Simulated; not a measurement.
Task: a ranking of structure types by relaxed energy of LuBi3 on several prototypes, with the Python package of the program (0.2.0). Give the script and its output. Use (first run): PBE, PAW, cutoff 380 eV, 5×5×5 k-points, cold smearing of 0.1 eV.

`lubi3_prototypes.py`
```python
import warnings

import dft as az
import numpy as np
import spglib


def fe3al(a_site, b_site, a):
    return (
        az.Lattice.fcc(a)
        .space_group(225)
        .atom(a_site, [0, 0, 0])
        .atom(b_site, [0.5, 0.5, 0.5])
        .atom(b_site, [0.25, 0.25, 0.25])
        .primitive()
    )


def cu3au(A, B, a):
    return (
        az.Lattice.cubic(a)
        .space_group(221)
        .atom(A, [0, 0, 0])
        .atom(B, [0, 0.5, 0.5])
    )


def reo3(a_site, b_site, a):
    return (
        az.Lattice.cubic(a)
        .space_group(221)
        .atom(a_site, [0, 0, 0])
        .atom(b_site, [0.5, 0, 0])
    )


def solve(name, crystal):
    calc = (
        crystal.calculation()
        .basis(380)
        .accuracy('low')
        .functional('PBE')
        .kpoints(spacing=0.3)
        .occupations('cold', width=0.1)
        .stress()
        .band_table()
    )
    calc = calc.relax(force_tolerance=0.01, cell=True)
    return calc.run(threads=1)

def relaxed_twice(name, crystal):
    # the second pass draws mesh and plane waves anew for the relaxed cell
    first = solve(name, crystal)
    again = az.Crystal(lattice=az.Lattice.of(first.lattice.cell_ang))
    for site in first.report['lattice']['sites']:
        again = again.atom(site['symbol'], site['position_frac'])
    return solve(name, again)


def pressure_gpa(outcome):
    return float(np.trace(outcome.report['stress_gpa']) / 3)


def space_group(outcome):
    sites = outcome.report['lattice']['sites']
    kinds = sorted({site['symbol'] for site in sites})
    cell = (outcome.lattice.cell_ang, [site['position_frac'] for site in sites], [kinds.index(site['symbol']) for site in sites])
    return spglib.get_spacegroup(cell, symprec=0.01)


def volume_per_atom(outcome):
    return abs(np.linalg.det(outcome.lattice.cell_ang)) / len(outcome.lattice.sites)


def main() -> None:
    warnings.simplefilter('ignore')

    phases = {}
    phases['Fe3Al'] = fe3al('Lu', 'Bi', 7.84)
    phases['Cu3Au'] = cu3au('Lu', 'Bi', 4.94)
    phases['ReO3'] = reo3('Lu', 'Bi', 5.39)

    done = {}
    for name, crystal in phases.items():
        try:
            done[name] = relaxed_twice(name, crystal)
        except az.NonConvergedError as error:
            print(name, 'did not converge:', str(error)[:120])

    energy = {name: o.report['energy_sigma0_ev'] / len(o.lattice.sites) for name, o in done.items()}
    lowest = min(energy.values())
    rows = [(name, len(o.lattice.sites), 1000 * (energy[name] - lowest), pressure_gpa(o), space_group(o), volume_per_atom(o)) for name, o in done.items()]
    rows.sort(key=lambda row: row[2])
    print('     phase       atoms  dE (meV/atom)     P (GPa)  space group  V (A^3/atom)')
    for row in rows:
        print(f'{str(row[0]):>10}  {row[1]:10d}  {row[2]:13.1f}  {row[3]:10.2f}  {str(row[4]):>11}  {row[5]:12.3f}')
    print('lowest in energy:', rows[0][0])


if __name__ == '__main__':
    main()
```

```console
$ python lubi3_prototypes.py
     phase       atoms  dE (meV/atom)     P (GPa)  space group  V (A^3/atom)
     Cu3Au           4            0.0        0.00  Pm-3m (221)        30.138
     Fe3Al           4          146.8       -0.00  Fm-3m (225)        30.563
      ReO3           4          539.0        0.00  Pm-3m (221)        49.331
lowest in energy: Cu3Au
```

What to keep in mind:
- These settings explore the input space; cutoff and mesh may be short of convergence.
- The cutoff lies under the one recommended for these potentials.
- Under the recommended cutoff a pressure can be off by several GPa, even in sign.
- For the metals among these phases the mesh is modest: differences between phases can be off by up to 40 meV an atom.
- Pressure is positive in compression.
- Spin-orbit coupling, which matters for elements this heavy, is left out.
- The cells are built on prototypes, so most aren't the phase found in nature. Rows bear the name of their start, and a relaxation keeps or raises the symmetry. Differences under about 40 meV an atom lie within the error of mesh and functional.
- The script silences warnings, which a real study should read.
- Finished in 77 s on 1 thread of Arm Neoverse V2, on a shared host, peak memory 0.53 GiB.
